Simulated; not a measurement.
# CsV3: one candidate structure, part 2 of 2

Aim: relax CsV3 from this start, Li3N type (P6/mmm, No. 191), and see where it ends.

DFT PBE, scalar-relativistic, plane waves, PAW. Earlier steps stand in the parts before.

## 4. Relaxation repeated from the new cell

Contents of input.yaml:

```yaml
crystal:
  lattice:
    - [4.588996935, 0.0, 0.0]
    - [-2.2944984675, 3.9741879236, 0.0]
    - [0.0, 0.0, 5.1611075721]
  atoms:
    - { symbol: Cs, position: [0.0, 0.0, 0.0] }
    - { symbol: V, position: [0.0, 0.0, 0.5], spin: 2.71 }
    - { symbol: V, position: [0.3333333333, 0.6666666667, 0.0], spin: -0.4 }
    - { symbol: V, position: [0.6666666667, 0.3333333333, 0.0], spin: -0.4 }
basis:
  ecutwfc: 420
kpoints:
  mp_grid: { grid: [12, 12, 10] }
hamiltonian:
  xc: pbe
scf:
  occupations: { method: gaussian, width: 0.1 }
output:
  forces: true
  stress: true
  eigenvalues: true
  populations: true
  write_density: true
  write_potential: true
  elf: true
  volumetric_format: npy
magnetization:
  spin_polarized: true
relax:
  adjacent_minimum: "off"
  f_tol: 0.01
  max_steps: 80
  cell: { stress_tol: 0.05 }
```

Started as:

```console
dft run input.yaml --threads 1 --pin off --max-ram 2560MiB --backend cpu --events-out ev --progress --plain --runs-dir out
```

Standard output (excerpt; [...] marks lines left out):

```text
Warning: RAYON_NUM_THREADS=1 ignored (pool sized by the plan → 1); use --threads N
[...]
Pseudopotentials: kind: paw
Pseudopotential: Cs, paw, valence charge 9, recommended cutoff 420 eV (normal), Cs.paw
Pseudopotential: V, paw, valence charge 13, recommended cutoff 420 eV (normal), V.paw
Functional definition: PBE
[...]
Crystal: 4 atoms, lattice volume = 94.126 Å³
Basis set: ecut = 420 eV, 1847 PW (Γ), exchange–correlation on 64×64×72 points (8 copies of the dense FFT grid, shifted against one another)
Bands: 31, of which v1, the nominal top of the filled ones, is band 24 counted from 1 (23 counted from 0)
Symmetry: 24 space group operations
Space group: P6/mmm (ITA 191), of the structure as read, at distance tolerance 4.5e-5 Å
Magnetic group: BNS 191.233 (UNI 1463), of the structure as read, at distance tolerance 4.5e-5 Å
k-points: 114 of 1440
[...]
Starting moments: Σ|m| = 3.51 μB on 3 of 4 sites
[...]
        0.000000       0.000172       0.000000
        0.000000       0.000000       0.005835
  P = ⅓ Tr σ = 0.0021 GPa (0.021 kbar)
--- Band table (eV; the first three rows and the last of 228) ---
[...]
--- Relaxed structure (1 steps of the walk, 1 accepted, 1 SCFs on fresh bases) ---
  F+E_penalty+E_count = -14397.11364816 eV   max|allowed force component| = 3.701e-17 eV/Å   (the final SCF, on the basis selected at the relaxed cell)
  cell:  # Å, volume = 94.1259 Å³
    - [4.58899693500062, 0.0, 0.0]
    - [-2.29449846750031, 3.9741879235994633, 0.0]
    - [0.0, 0.0, 5.1611075721]
  atoms:
    - { symbol: Cs, position: [0.0, 0.0, 0.0] }
    - { symbol: V, position: [0.0, 0.0, 0.5] }
    - { symbol: V, position: [0.33333333333333337, 0.6666666666666669, 0.0] }
    - { symbol: V, position: [0.6666666666666667, 0.33333333333333337, 0.0] }
--- Löwdin populations: 4 sites ---
  site symbol       q [e]    m [muB]
     0     Cs      7.7108    -0.0083
     1      V     12.7388     3.0888
     2      V     13.0749    -0.4882
     3      V     13.0749    -0.4882
  spilling = 0.029179 (of n_electrons = 48.000000)
```

Run time: 2.2 min. Hardware: 1 thread of Arm Neoverse V1, shared host; peak memory 0.75 GiB.

Step by step:

```
step  E - E(step 1) (eV/cell)  largest force component (eV/Å)  pressure (GPa)  volume (Å³)
   1                   0.0000                          0.0000            0.00        94.13
   2                   0.0000                          0.0000            0.00        94.13
```

Step 1 is the start. Step 2 repeats the geometry before it on a plane-wave basis chosen anew for that cell, so its energy need not be comparable with the rows above.

|  | before | after | change |
| --- | --- | --- | --- |
| a (Å) | 4.589 | 4.589 | 0.0 % |
| b (Å) | 4.589 | 4.589 | 0.0 % |
| c (Å) | 5.161 | 5.161 | 0.0 % |
| volume (Å³/atom) | 23.53 | 23.53 | 0.0 % |
| shortest distance (Å) | 2.581 | 2.581 | 0.0 % |
| space group (0.01 Å) | P6/mmm | P6/mmm | same |

The run keeps the 24 symmetry operations of the start, so it could not have lowered the symmetry.

Per atom:

| atom | moment in the atom's sphere (μB) | Löwdin electrons |
| --- | --- | --- |
| Cs1 | 0.02 | 7.71 |
| V2 | 2.46 | 12.74 |
| V3 | -0.37 | 13.07 |
| V4 | -0.37 | 13.07 |

The Löwdin counts miss 1.40 of the 48 electrons, which the atomic orbitals do not span, so they are no charges.

Density in a lattice plane of the grid's cell (edges 4.59 and 4.59 Å, at 0.000 of the third edge), which holds Cs and V.

Ten even steps from '0' (-0.03 e/Å³) to '9' (15.84 e/Å³):
```
000000000000000000000000
000000000000000000000000
000000000111000000000000
000000012332100000000000
000000135653100000000000
000001479963100000000000
000013699852000000000000
000013677421000000000000
000012443100000000000000
000001111000000011110000
000000000000000134421000
000000000000012477631000
000000000000025899631000
000000000000136997410000
000000000000135653100000
000000000000123321000000
000000000000011100000000
000000000000000000000000
000000000000000000000000
000000000000000000000000
```
Columns run along the first of these edges and rows up along the second, over one cell in 24 and 20 even steps from the bottom left corner. Atoms in the plane (fractional): Cs at (0.00, 0.00), V at (0.33, 0.67), V at (0.67, 0.33).

ELF in the same plane.

Ten even steps from '0' (0.00) to '9' (0.82):
```
016998643444444346898510
479985322333322246998632
899752123455421136999877
997421357777631136999999
864213688898631246889998
542136898898632345566665
442258888887423443322234
543368898875334432111124
543468888643454322322224
643346665334543356664334
542222322345434688886434
542111123443357889886334
443222334432478888885224
556666554323689889863124
889998864213689888631246
999999963113677775312479
877899963112455432125799
423689964222333322358997
001589864344444434689961
002799854455655445899720
```
Columns run along the first of these edges and rows up along the second, over one cell in 24 and 20 even steps from the bottom left corner. Atoms in the plane (fractional): Cs at (0.00, 0.00), V at (0.33, 0.67), V at (0.67, 0.33).

Both are smooth fields of the valence electrons: close to the nuclei they are not physical.

Spin density (up less down) in a lattice plane of the grid's cell (edges 4.59 and 4.59 Å, at 0.000 of the third edge), which holds Cs and V.

Ten even steps from '0' (-0.42 e/Å³) to '9' (0.02 e/Å³):
```
999999999999999999999999
999999999999999999999999
999999999999999999999999
999999988778899999999999
999999875457899999999999
999998630147899999999999
999997410268999999999999
999987534689999999999999
999988767899999999999999
999998889999999998889999
999999999999999876788999
999999999999998643578999
999999999999986201479999
999999999999874103689999
999999999999875457899999
999999999999887788999999
999999999999999999999999
999999999999999999999999
999999999999999999999999
999999999999999999999999
```
Columns run along the first of these edges and rows up along the second, over one cell in 24 and 20 even steps from the bottom left corner. Atoms in the plane (fractional): Cs at (0.00, 0.00), V at (0.33, 0.67), V at (0.67, 0.33).

Outside the cores ELF peaks at 0.55 between the atoms, 1.7 Å from V.

## 5. Results

This closing draws on all 2 parts. Changes of volume or cell count from the first structure of part 1.

Formation energies count from the elements, computed with the same settings in runs not shown here.

| quantity | value |
| --- | --- |
| cell | a = 4.589 Å, b = 4.589 Å, c = 5.161 Å, α = 90.00°, β = 90.00°, γ = 120.00° |
| space group | P6/mmm (No. 191) |
| volume | 23.53 Å³/atom |
| gap on the mesh | none (metal) |
| formation energy from the elements | +2.725 eV/atom |
| largest moment | 2.46 μB |

In words: The space group stayed P6/mmm, and from the first guess the volume went from 22.02 to 23.53 Å³/atom. The formation energy of +2.73 eV/atom is positive, so the elements lie lower than this structure; another structure of the compound can lie lower.
